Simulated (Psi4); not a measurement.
# GeH2ClF (SMILES [F][GeH2][Cl]), step by step

We compute a structure relaxation (singlet GeH2ClF, PBE/def2-SVPD), then a single-point energy (doublet GeH2ClF+, UPBE/def2-SVPD), then a geometry optimisation (doublet GeH2ClF+, UPBE/def2-SVPD), then the energy (doublet GeH2ClF−, UPBE/def2-SVPD), then a structure relaxation (doublet GeH2ClF−, UPBE/def2-SVPD) of ClFGeH2. 

The calculation is run with Psi4 1.11.

**1. The system as given**

GeH2ClF has 5 atoms, charge 0, and is taken as a singlet. SMILES: `[F][GeH2][Cl]`. The shape is that of a PBE0-D4/def2-TZVP optimisation. The run starts from this shape.

Bond lengths: F1–Ge2 1.730 Å, Ge2–Cl3 2.133 Å, Ge2–H4 1.528 Å, Ge2–H5 1.528 Å. Angles: F1–Ge2–Cl3 106.4°, F1–Ge2–H4 107.1°, F1–Ge2–H5 107.1°, Cl3–Ge2–H4 109.1°, Cl3–Ge2–H5 109.1°, H4–Ge2–H5 117.4°.

**2. A structure relaxation at PBE/def2-SVPD (density fitting) (run 1)**

Contents of clfgeh2.xyz:

```xyz
5
ClFGeH2
F     -0.242000    -0.508000     1.588600
Ge     0.139900    -0.089200    -0.045500
Cl    -1.390300     1.244900    -0.698900
H      0.067600    -1.375500    -0.867400
H      1.474700     0.654200    -0.018300
```

Contents of run.py:

```python
import psi4

psi4.set_memory('1600 MB')
psi4.set_num_threads(1)
psi4.set_output_file('psi4.out', False)

with open('clfgeh2.xyz') as f:
    atoms = ''.join(f.readlines()[2:])
mol = psi4.geometry('0 1\n' + atoms + 'symmetry c1')

psi4.set_options({
    'basis': 'def2-SVPD',
})

E, wfn = psi4.optimize('pbe', return_wfn=True)
print('E =', round(E, 9))
print(mol.to_string(dtype='xyz', units='Angstrom'))
```

On the command line:

```
$ python run.py
```

psi4.out:

```text
[...]
  Running in c1 symmetry.
[...]
  Nuclear repulsion =  281.182606757185397
[...]
  Multiplicity = 1
[...]
  Nalpha       = 30
  Nbeta        = 30
[...]
    Number of basis functions: 104
[...]
   @DF-RKS iter   1: -2635.79416604621110   -1.62984e+00   2.43088e-02 DIIS/ADIIS
[...]
   @DF-RKS iter   6: -2637.24850762740562   -1.81899e-12   4.70491e-09 DIIS
[...]
    Orbital Energies [Eh]
    ---------------------
    Doubly Occupied:
       1A   -397.094020     2A   -100.661516     3A    -49.221751
       4A    -43.849768     5A    -43.849217     6A    -43.847967
       7A    -24.260010     8A     -9.193624     9A     -7.022863
      10A     -7.014940    11A     -7.014355    12A     -6.044205
      13A     -4.264359    14A     -4.262294    15A     -4.257817
      16A     -1.177260    17A     -1.168885    18A     -1.164669
      19A     -1.164090    20A     -1.163956    21A     -1.032635
      22A     -0.759439    23A     -0.532686    24A     -0.400177
      25A     -0.387676    26A     -0.382842    27A     -0.335659
      28A     -0.330433    29A     -0.300681    30A     -0.290778
[...]
  @DF-RKS Final Energy: -2637.24850762740562
   => Energetics <=
    Nuclear Repulsion Energy =            275.7148437299877628
    One-Electron Energy =               -4218.2768311004938369
    Two-Electron Energy =                1423.1517188406628520
    DFT Exchange-Correlation Energy =    -117.8382390975623650
    Empirical Dispersion Energy =           0.0000000000000000
    VV10 Nonlocal Energy =                  0.0000000000000000
    Total Energy =                      -2637.2485076274056155
[...]
 Multipole Moments:
 ------------------------------------------------------------------------------------
     Multipole            Electronic (a.u.)      Nuclear  (a.u.)        Total (a.u.)
 ------------------------------------------------------------------------------------
 L = 1.  Multiply by 2.5417464519 to convert [e a0] to [Debye]
 Dipole X            :          2.1182546           -1.4081437            0.7101109
 Dipole Y            :         -1.6881541            1.4538126           -0.2343415
 Dipole Z            :          0.5251157           -1.1417554           -0.6166397
 Magnitude           :                                                    0.9692358
[...]
  -Total Gradient:
     Atom            X                  Y                   Z
    ------   -----------------  -----------------  -----------------
       1       -0.000037551016    -0.000001700173     0.000066246979
       2       -0.000097500958     0.000012830177     0.000130788873
       3       -0.000077393941     0.000022061127     0.000075625505
       4       -0.000054251620    -0.000003573016     0.000101159629
       5       -0.000055210490    -0.000004888922     0.000100551022
[...]
    Final optimized geometry and variables:
    Molecular point group: c1
    Full point group: C1
    Geometry (in Angstrom), charge = 0, multiplicity = 1:
    F            0.080978006327    -0.731058870007     1.613442908205
    GE           0.466611254223    -0.298713646460    -0.059207546978
    CL          -1.093137574725     1.061359326143    -0.725622769137
    H            0.373581509167    -1.599549582981    -0.879103291254
    H            1.804237518228     0.464132050873    -0.015845236176
[...]
```

The script printed:

```text
Optimizer: Optimization complete!
E = -2637.248507627
5
0 1 ClFGeH2
F                     0.080978006327    -0.731058870007     1.613442908205
Ge                    0.466611254223    -0.298713646460    -0.059207546978
Cl                   -1.093137574725     1.061359326143    -0.725622769137
H                     0.373581509167    -1.599549582981    -0.879103291254
H                     1.804237518228     0.464132050873    -0.015845236176
```

Run time: 39 s. Hardware: 1 thread of Intel Xeon Platinum 8259CL at 2.50GHz (Skylake/Cascade Lake), shared host; peak memory 0.58 GiB.

Steps, from the record of the run:

| step | energy from the first frame kept (eV) | largest force (eV/Å) |
| --- | --- | --- |
| 0 | 0.0000 | 1.1183 |
| 1 | -0.0385 | 0.2588 |
| 2 | -0.0399 | 0.0687 |
| 3 | -0.0401 | 0.0278 |
| 4 | -0.0402 | 0.0131 |
| 5 | -0.0402 | 0.0084 |

After the run. Bond lengths: F1–Ge2 1.770 Å, Ge2–Cl3 2.174 Å, Ge2–H4 1.540 Å, Ge2–H5 1.540 Å. Angles: F1–Ge2–Cl3 106.6°, F1–Ge2–H4 106.5°, F1–Ge2–H5 106.5°, Cl3–Ge2–H4 108.8°, Cl3–Ge2–H5 108.8°, H4–Ge2–H5 119.1°.

**3. The doublet cation: the energy at UPBE/def2-SVPD (density fitting) (run 2)**

Contents of calc.dat:

```
memory 1600 mb

molecule {
  1 2
  F
  Ge 1 R2
  Cl 2 R3 1 A3
  H 2 R4 1 A4 3 D4
  H 2 R5 4 A5 1 D5

  R2 = 1.770139
  R3 = 2.174103
  A3 = 106.62717
  R4 = 1.540473
  A4 = 106.47032
  D4 = -116.00799
  R5 = 1.540473
  A5 = 119.05102
  D5 = 120.16069
  symmetry c1
}

set {
  basis     def2-SVPD
  reference uks
}

energy_value, wavefunction = energy("pbe", return_wfn=True)
```

On the command line:

```
$ psi4 calc.dat calc.out -n 1
```

calc.out:

```text
[...]
  Running in c1 symmetry.
[...]
  Nuclear repulsion =  275.714895152275346
[...]
  Multiplicity = 2
[...]
  Nalpha       = 30
  Nbeta        = 29
[...]
    Number of basis functions: 104
[...]
   @DF-UKS iter   1: -2635.32602987764903   -1.25469e+00   2.43696e-02 ADIIS/DIIS
[...]
   @DF-UKS iter  12: -2636.83416241653822   -3.88185e-07   5.58735e-07 DIIS
[...]
   @S^2 Observed:                7.529900009E-01
[...]
    Orbital Energies [Eh]
    ---------------------
    Alpha Occupied:
       1A   -397.346196     2A   -100.956555     3A    -49.474145
       4A    -44.102040     5A    -44.101341     6A    -44.100741
       7A    -24.502883     8A     -9.486293     9A     -7.316389
      10A     -7.312409    11A     -7.303891    12A     -6.295844
      13A     -4.515495    14A     -4.513230    15A     -4.510609
      16A     -1.426756    17A     -1.419956    18A     -1.417620
      19A     -1.416016    20A     -1.415261    21A     -1.269605
      22A     -1.040113    23A     -0.782221    24A     -0.638994
      25A     -0.637484    26A     -0.630315    27A     -0.588886
      28A     -0.574600    29A     -0.565129    30A     -0.559181
    Alpha Virtual:
[...]
  @DF-UKS Final Energy: -2636.83416241653822
   => Energetics <=
    Nuclear Repulsion Energy =            275.7148951522753464
    One-Electron Energy =               -4202.8511974352895777
    Two-Electron Energy =                1407.7924003543103026
    DFT Exchange-Correlation Energy =    -117.4902604878345187
    Empirical Dispersion Energy =           0.0000000000000000
    VV10 Nonlocal Energy =                  0.0000000000000000
    Total Energy =                      -2636.8341624165382200
[...]
 Multipole Moments:
 ------------------------------------------------------------------------------------
     Multipole            Electronic (a.u.)      Nuclear  (a.u.)        Total (a.u.)
 ------------------------------------------------------------------------------------
 L = 1.  Multiply by 2.5417464519 to convert [e a0] to [Debye]
 Dipole X            :         -0.0000003            0.0000003            0.0000000
 Dipole Y            :          2.3820360           -2.0321157            0.3499203
 Dipole Z            :          0.0377518            1.1271891            1.1649409
 Magnitude           :                                                    1.2163600
[...]
```

Wall time 11 s (1 thread of Intel Xeon Platinum 8259CL at 2.50GHz (Skylake/Cascade Lake), shared host); peak memory 0.54 GiB.

**4. The doublet cation: a structure relaxation at UPBE/def2-SVPD (density fitting) (run 3)**

Contents of clfgeh2.dat:

```
memory 1600 MB

molecule geom {
  1 2
  F     -0.237094    -0.526594     1.624875
  Ge     0.148539    -0.094249    -0.047775
  Cl    -1.411210     1.265824    -0.714191
  H      0.055509    -1.395085    -0.867671
  H      1.486165     0.668597    -0.004413
  symmetry c1
}

set basis def2-SVPD
set reference uks
set geom_maxiter 50

e_tot = optimize("pbe")
```

On the command line:

```
$ psi4 -i clfgeh2.dat -o clfgeh2.out -n 1
```

clfgeh2.out, shortened:

```text
[...]
  Running in c1 symmetry.
[...]
  Nuclear repulsion =  275.714844149900443
[...]
  Multiplicity = 2
[...]
  Nalpha       = 30
  Nbeta        = 29
[...]
    Number of basis functions: 104
[...]
   @DF-UKS iter   1: -2635.32602946634643   -1.25469e+00   2.43696e-02 DIIS/ADIIS
[...]
   @DF-UKS iter   8: -2636.83602068340633   -1.36424e-12   7.16832e-09 DIIS
[...]
   @S^2 Observed:                7.532932300E-01
[...]
  @DF-UKS Final Energy: -2636.83602068340633
   => Energetics <=
    Nuclear Repulsion Energy =            275.3307383377712654
    One-Electron Energy =               -4202.1255875928982277
    Two-Electron Energy =                1407.4460267937961362
    DFT Exchange-Correlation Energy =    -117.4871982220758468
    Empirical Dispersion Energy =           0.0000000000000000
    VV10 Nonlocal Energy =                  0.0000000000000000
    Total Energy =                      -2636.8360206834063320
[...]
 Multipole Moments:
 ------------------------------------------------------------------------------------
     Multipole            Electronic (a.u.)      Nuclear  (a.u.)        Total (a.u.)
 ------------------------------------------------------------------------------------
 L = 1.  Multiply by 2.5417464519 to convert [e a0] to [Debye]
 Dipole X            :          1.9366398           -1.3861284            0.5505115
 Dipole Y            :         -1.5353241            1.6026028            0.0672787
 Dipole Z            :          0.4607540           -1.5339372           -1.0731832
 Magnitude           :                                                    1.2080197
[...]
  -Total Gradient:
     Atom            X                  Y                   Z
    ------   -----------------  -----------------  -----------------
       1       -0.000083513722     0.000009869495     0.000114812063
       2       -0.000246702711     0.000102693289     0.000163358211
       3       -0.000009145462    -0.000069800023     0.000182019387
       4        0.000028623343    -0.000010455962     0.000102337138
       5       -0.000015090145    -0.000073510294     0.000075960835
[...]
    Final optimized geometry and variables:
    Molecular point group: c1
    Full point group: C1
    Geometry (in Angstrom), charge = 1, multiplicity = 2:
    F            0.067115145490    -0.719828709653     1.609573318236
    GE           0.460644949090    -0.308283616652    -0.026441733053
[...]
```

On the terminal:

```text
Optimizer: Optimization complete!
```

It took 82 s on 1 thread of Intel Xeon Platinum 8259CL at 2.50GHz (Skylake/Cascade Lake), shared host; peak memory 0.58 GiB.

Step by step:

| step | energy from the first frame kept (eV) | largest force (eV/Å) |
| --- | --- | --- |
| 0 | 0.0000 | 1.2331 |
| 1 | -0.0323 | 0.5154 |
| 2 | -0.0411 | 0.1864 |
| 3 | -0.0482 | 0.0914 |
| 4 | -0.0504 | 0.0455 |
| 5 | -0.0504 | 0.0371 |
| 6 | -0.0506 | 0.0189 |
| 7 | -0.0506 | 0.0161 |

After the run. Bond lengths: F1–Ge2 1.732 Å, Ge2–Cl3 2.200 Å, Ge2–H4 1.574 Å, Ge2–H5 1.574 Å. Angles: F1–Ge2–Cl3 108.5°, F1–Ge2–H4 110.8°, F1–Ge2–H5 110.8°, Cl3–Ge2–H4 104.4°, Cl3–Ge2–H5 104.4°, H4–Ge2–H5 117.2°.

(Part 1 of 2 ends here.)
